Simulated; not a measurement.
# Mg2H3: one candidate structure, part 3 of 4

Where does Mg2H3 go from the start given, A-type sesquioxide type (P-3m1, No. 164)?

DFT PBE, scalar-relativistic, plane waves, PAW. The steps go on from the part before.

### Step 4. Relaxation repeated from the new cell

input.yaml reads:

```yaml
crystal:
  lattice:
    - [3.2933448063, 0.0, 0.0]
    - [-1.6466724031, 2.8521202657, 0.0]
    - [0.0, 0.0, 5.3604513931]
  atoms:
    - { symbol: Mg, position: [0.3333333333, 0.6666666667, 0.2479610253] }
    - { symbol: Mg, position: [0.6666666667, 0.3333333333, 0.7520389747] }
    - { symbol: H, position: [0.0, 0.0, 0.0] }
    - { symbol: H, position: [0.3333333333, 0.6666666667, 0.648155532] }
    - { symbol: H, position: [0.6666666667, 0.3333333333, 0.351844468] }
basis:
  ecutwfc: 420
kpoints:
  mp_grid: { grid: [12, 12, 8] }
hamiltonian:
  xc: pbe
scf:
  occupations: { method: gaussian, width: 0.1 }
output:
  forces: true
  stress: true
  eigenvalues: true
relax:
  adjacent_minimum: "off"
  f_tol: 0.01
  max_steps: 80
  cell: { stress_tol: 0.05 }
```

Command:

```sh
dft run input.yaml --threads 1 --pin off --max-ram 2560MiB --backend cpu --events-out ev --progress --plain --runs-dir out
```

Output, shortened:

```text
Warning: RAYON_NUM_THREADS=1 ignored (pool sized by the plan → 1); use --threads N
[...]
Pseudopotentials: kind: paw
Pseudopotential: Mg, paw, valence charge 10, recommended cutoff 420 eV (normal), Mg.paw
Pseudopotential: H, paw, valence charge 1, recommended cutoff 420 eV (normal), H.paw
Functional definition: PBE
[...]
Crystal: 5 atoms, lattice volume = 50.351 Å³
[...]
  cell:  # Å, volume = 50.3508 Å³
    - [3.293344806313082, -2.8867384141751416e-11, 0.0]
    - [-1.646672403131541, 2.852120265703104, 0.0]
    - [0.0, 0.0, 5.3604513931]
  atoms:
    - { symbol: Mg, position: [0.33333333333333337, 0.6666666666666666, 0.24796102529999997] }
    - { symbol: Mg, position: [0.6666666666666665, 0.3333333333333333, 0.7520389747] }
    - { symbol: H, position: [0.0, 0.0, 0.0] }
    - { symbol: H, position: [0.33333333333333337, 0.6666666666666666, 0.648155532] }
    - { symbol: H, position: [0.6666666666666665, 0.3333333333333333, 0.351844468] }
```

Wall time 12 s (1 thread of Arm Neoverse V1, shared host); peak memory 0.36 GiB.

Step by step:

| step | E - E(step 1) (eV/cell) | largest force component (eV/Å) | pressure (GPa) | volume (Å³) |
| --- | --- | --- | --- | --- |
| 1 | 0.0000 | 0.0002 | 0.00 | 50.35 |
| 2 | 0.0000 | 0.0001 | 0.00 | 50.35 |

Step 1 is the start. Step 2 repeats the geometry before it on a plane-wave basis chosen anew for that cell, so its energy need not be comparable with the rows above.

|  | before | after | change |
| --- | --- | --- | --- |
| a (Å) | 3.293 | 3.293 | 0.0 % |
| b (Å) | 3.293 | 3.293 | 0.0 % |
| c (Å) | 5.360 | 5.360 | 0.0 % |
| volume (Å³/atom) | 10.07 | 10.07 | 0.0 % |
| shortest distance (Å) | 1.981 | 1.981 | 0.0 % |
| space group (0.01 Å) | P-3m1 | P-3m1 | same |

Forces and stress were held to the start's 12 operations: a distortion of lower symmetry was not tested.

### Step 5. Stability test: the unmoved cell on a coarse mesh

input.yaml, as its differences from that of step 4:

```diff
@@ -14,3 +14,3 @@
 kpoints:
-  mp_grid: { grid: [12, 12, 8] }
+  mp_grid: { grid: [12, 12, 4] }
 hamiltonian:
@@ -23,6 +23 @@
   eigenvalues: true
-relax:
-  adjacent_minimum: "off"
-  f_tol: 0.01
-  max_steps: 80
-  cell: { stress_tol: 0.05 }
```

Command:

```sh
dft run input.yaml --threads 1 --pin off --max-ram 2560MiB --backend cpu --events-out ev --progress --plain --runs-dir out
```

Output, shortened:

```text
Warning: RAYON_NUM_THREADS=1 ignored (pool sized by the plan → 1); use --threads N
[...]
[... 4 set-up lines as earlier in the session ...]
[...]
Crystal: 5 atoms, lattice volume = 50.351 Å³
[...]
  atom   5  H      0.00000000     0.00000000     0.00028179
[...]
--- Stress (GPa, compression-positive) ---
       -0.180854       0.000000      -0.000000
        0.000000      -0.180854       0.000000
       -0.000000       0.000000       0.247569
  P = ⅓ Tr σ = -0.0380 GPa (-0.380 kbar)
--- Band table (eV; the first three rows and the last of 69) ---
  k-point 0: bands = ["-70.2979", "-70.2960", "-37.0728", "-37.0491", "-37.0414", "-37.0414", "-37.0379", "-37.0379", "-3.7452", "0.7027", "0.9622", "11.4842", "11.8528", "14.9947", "14.9947", "15.1060", "15.1060"]
[...]
```

It took 3.9 s on 1 thread of Arm Neoverse V1, shared host; peak memory 0.31 GiB.

(Continued in part 4 of 4.)
